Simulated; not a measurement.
# C5H9B: geometry optimisation

Aim: relax C5H9B at this level.

Method: RKS PBE-D4/def2-SVP; program: unnamed code.

## (1) Starting geometry

SMILES `CBC#CCC`, 15 atoms, charge 0, spin multiplicity 1.

Atoms are counted from 1 here; the program's logs count them from 0.

Bond lengths: C1–B2 1.571 Å, C1–H7 1.113 Å, C1–H8 1.106 Å, C1–H9 1.114 Å, B2–C3 1.512 Å, B2–H10 1.224 Å, C3–C4 1.237 Å, C4–C5 1.456 Å, C5–C6 1.538 Å, C5–H11 1.114 Å, C5–H12 1.114 Å, C6–H13 1.108 Å, C6–H14 1.108 Å, C6–H15 1.108 Å. Angles: B2–C1–H7 110.0°, B2–C1–H8 115.6°, B2–C1–H9 108.4°, H7–C1–H8 109.4°, H7–C1–H9 104.2°, H8–C1–H9 108.7°, C1–B2–C3 123.5°, C1–B2–H10 118.6°, C3–B2–H10 117.9°, B2–C3–C4 179.8°, C3–C4–C5 178.7°, C4–C5–C6 114.6°, C4–C5–H11 108.3°, C4–C5–H12 108.3°, C6–C5–H11 110.3°, C6–C5–H12 110.3°, H11–C5–H12 104.6°, C5–C6–H13 111.0° and more.

Coordinates:

```xyz
15
charge 0, multiplicity 1
C     1.44903   -0.28915    2.71012
B     1.87552   -0.48836    1.21107
C     0.94000   -0.27604    0.04241
C     0.17154   -0.10022   -0.91108
C    -0.75779    0.11433   -2.01148
C    -2.17277    0.53596   -1.58136
H     1.70575   -1.19587    3.30161
H     0.38503   -0.03355    2.87386
H     2.08191    0.51463    3.15175
H     3.02743   -0.82332    0.96945
H    -0.80120   -0.81794   -2.61960
H    -0.31966    0.87626   -2.69583
H    -2.14745    1.48593   -1.01201
H    -2.82326    0.67988   -2.46701
H    -2.63578   -0.23344   -0.93261
```

## (2) Relaxation

Input file input.yaml:

```yaml
crystal:
  periodic: [false, false, false]
  atoms:
    - { symbol: C, position_ang: [1.449026, -0.28915, 2.710115] }
    - { symbol: B, position_ang: [1.875521, -0.48836, 1.21107] }
    - { symbol: C, position_ang: [0.940002, -0.276036, 0.042406] }
    - { symbol: C, position_ang: [0.171542, -0.100221, -0.911081] }
    - { symbol: C, position_ang: [-0.757789, 0.11433, -2.011476] }
    - { symbol: C, position_ang: [-2.172772, 0.535964, -1.581358] }
    - { symbol: H, position_ang: [1.705748, -1.19587, 3.301615] }
    - { symbol: H, position_ang: [0.385031, -0.03355, 2.87386] }
    - { symbol: H, position_ang: [2.08191, 0.514632, 3.151751] }
    - { symbol: H, position_ang: [3.027431, -0.823324, 0.969448] }
    - { symbol: H, position_ang: [-0.801199, -0.817942, -2.619602] }
    - { symbol: H, position_ang: [-0.319665, 0.876257, -2.69583] }
    - { symbol: H, position_ang: [-2.147447, 1.48593, -1.012005] }
    - { symbol: H, position_ang: [-2.823262, 0.67988, -2.467006] }
    - { symbol: H, position_ang: [-2.635778, -0.233439, -0.932606] }
basis:
  gaussian: { orbitals: def2-SVP }
hamiltonian:
  xc: pbe
  dispersion: d4
output:
  forces: true
relax:
  f_tol: 0.003
  max_steps: 120
```

Command:

```sh
$ dft run input.yaml --threads 1 --pin off --max-ram 2560MiB --backend cpu --events-out ev --progress --plain --runs-dir out
```

The log of the run, shortened:

```text
Warning: RAYON_NUM_THREADS=1 ignored (pool sized by the plan → 1); use --threads N
[...]
Functional definition: PBE
[...]
1466 factors; their error is unknown
[...]
mean field -5993.74943523 eV, -220.2662290356 hartree, gradient 6.5e-5 eV, S^2 0.000000; 0 other end points of the search recorded, 0 dependent functions left out
[...]
reference -5993.74947853 eV, -220.2662306267 hartree; 22, 22 occupied and 107, 107 virtual orbitals, 1466 factors
relax step   1: F+E_penalty+E_count = -5994.00137408 eV  Δ(F+E_penalty+E_count) = +0.000e0 eV  max|allowed force component| = 1.087e-2 eV/Å  Δτ_max = 0.0000 Å  (29 SCF iters, accepted)
[...]
relax step   4: F+E_penalty+E_count = -5994.00150126 eV  Δ(F+E_penalty+E_count) = -1.740e-5 eV  max|allowed force component| = 1.621e-2 eV/Å  Δτ_max = 0.0103 Å  (33 SCF iters, accepted)
[...]
relax step   7: F+E_penalty+E_count = -5994.00154335 eV  Δ(F+E_penalty+E_count) = -4.206e-6 eV  max|allowed force component| = 4.427e-3 eV/Å  Δτ_max = 0.0054 Å  (23 SCF iters, accepted)
[...]
relax step  10: F+E_penalty+E_count = -5994.00156121 eV  Δ(F+E_penalty+E_count) = -6.261e-6 eV  max|allowed force component| = 6.215e-3 eV/Å  Δτ_max = 0.0132 Å  (33 SCF iters, accepted)
[...]
relax step  13: F+E_penalty+E_count = -5994.00157324 eV  Δ(F+E_penalty+E_count) = -5.934e-6 eV  max|allowed force component| = 2.761e-3 eV/Å  Δτ_max = 0.0117 Å  (33 SCF iters, accepted)
[...]
reference -5993.74989969 eV, -220.2662461042 hartree; 22, 22 occupied and 107, 107 virtual orbitals, 1466 factors
Total energy: -5994.00161729 eV, -220.2754965554 hartree
Atom 0 at     1.461207    -0.283145     2.717754 Å, force     0.000772    -0.000127     0.002126 eV/Å
Atom 1 at     1.874216    -0.472317     1.213965 Å, force     0.000994     0.000074    -0.000083 eV/Å
Atom 2 at     0.931352    -0.263064     0.051338 Å, force    -0.001016     0.000171    -0.000183 eV/Å
Atom 3 at     0.162995    -0.092927    -0.903116 Å, force    -0.000658     0.000060    -0.001284 eV/Å
Atom 4 at    -0.760474     0.113471    -2.009831 Å, force     0.001379    -0.000447     0.000824 eV/Å
Atom 5 at    -2.181047     0.530473    -1.593612 Å, force    -0.000690     0.000273     0.000217 eV/Å
Atom 6 at     1.668378    -1.224416     3.275500 Å, force    -0.000425     0.001205    -0.000730 eV/Å
Atom 7 at     0.410841     0.016964     2.893273 Å, force     0.000392    -0.000130    -0.000108 eV/Å
Atom 8 at     2.136291     0.466714     3.189173 Å, force    -0.000992    -0.000962    -0.000605 eV/Å
Atom 9 at     3.023652    -0.807342     0.962379 Å, force     0.000012    -0.000111    -0.000195 eV/Å
Atom 10 at    -0.794372    -0.821581    -2.614290 Å, force    -0.000019     0.000124    -0.000016 eV/Å
Atom 11 at    -0.319862     0.874305    -2.693821 Å, force    -0.000125    -0.000077     0.000071 eV/Å
Atom 12 at    -2.164477     1.482402    -1.027220 Å, force    -0.000092    -0.000147    -0.000138 eV/Å
Atom 13 at    -2.824155     0.668704    -2.485519 Å, force     0.000332    -0.000104     0.000264 eV/Å
Atom 14 at    -2.646244    -0.239143    -0.946673 Å, force     0.000135     0.000199    -0.000159 eV/Å
Dipole moment:    -0.308159     0.078091    -0.187080 e Å
```

Wall time 3.3 min (1 thread of Intel Xeon at 2.50GHz (Skylake/Cascade Lake), shared host); peak memory 0.17 GiB.

Relaxation path:

| step | energy from step 1 (eV) | largest force component (eV/Å) |
| --- | --- | --- |
| 1 | 0.0000 | 0.0109 |
| 2 | -0.0001 | 0.0072 |
| 3 | -0.0001 | 0.0172 |
| 4 | -0.0001 | 0.0162 |
| 5 | -0.0002 | 0.0058 |
| 6 | -0.0002 | 0.0046 |
| 7 | -0.0002 | 0.0044 |
| 8 | -0.0002 | 0.0033 |
| 9 | -0.0002 | 0.0028 |
| 10 | -0.0002 | 0.0062 |
| 11 | -0.0002 | 0.0110 |
| 12 | -0.0002 | 0.0044 |
| 13 | -0.0002 | 0.0028 |
| 14 | -0.0002 | 0.0021 |

Bonds that changed most:

```csv
bond,before (Å),after (Å),change (Å)
C1–H7,1.113,1.114,+0.001
C1–H9,1.114,1.114,-0.001
B2–C3,1.512,1.511,-0.001
C1–B2,1.571,1.571,-0.000
B2–H10,1.224,1.223,-0.000
C4–C5,1.456,1.456,-0.000
C3–C4,1.237,1.237,-0.000
C5–C6,1.538,1.538,+0.000
```

## (3) What came out

| quantity | value |
| --- | --- |
| energy gained | 0.0002 eV |
| root mean square move | 0.033 Å |
| dipole moment | 1.77 D |

**Reading.** Bond lengths: C1–B2 1.571 Å, C1–H7 1.114 Å, C1–H8 1.106 Å, C1–H9 1.114 Å, B2–C3 1.511 Å, B2–H10 1.223 Å, C3–C4 1.237 Å, C4–C5 1.456 Å, C5–C6 1.538 Å, C5–H11 1.114 Å, C5–H12 1.114 Å, C6–H13 1.108 Å, C6–H14 1.108 Å, C6–H15 1.108 Å. Angles: B2–C1–H7 109.2°, B2–C1–H8 115.7°, B2–C1–H9 109.1°, H7–C1–H8 109.1°, H7–C1–H9 104.1°, H8–C1–H9 109.0°, C1–B2–C3 123.8°, C1–B2–H10 118.5°, C3–B2–H10 117.8°, B2–C3–C4 179.8°, C3–C4–C5 179.0°, C4–C5–C6 114.7°, C4–C5–H11 108.2°, C4–C5–H12 108.2°, C6–C5–H11 110.3°, C6–C5–H12 110.3°, H11–C5–H12 104.6°, C5–C6–H13 110.9° and more. No frequencies were computed here.
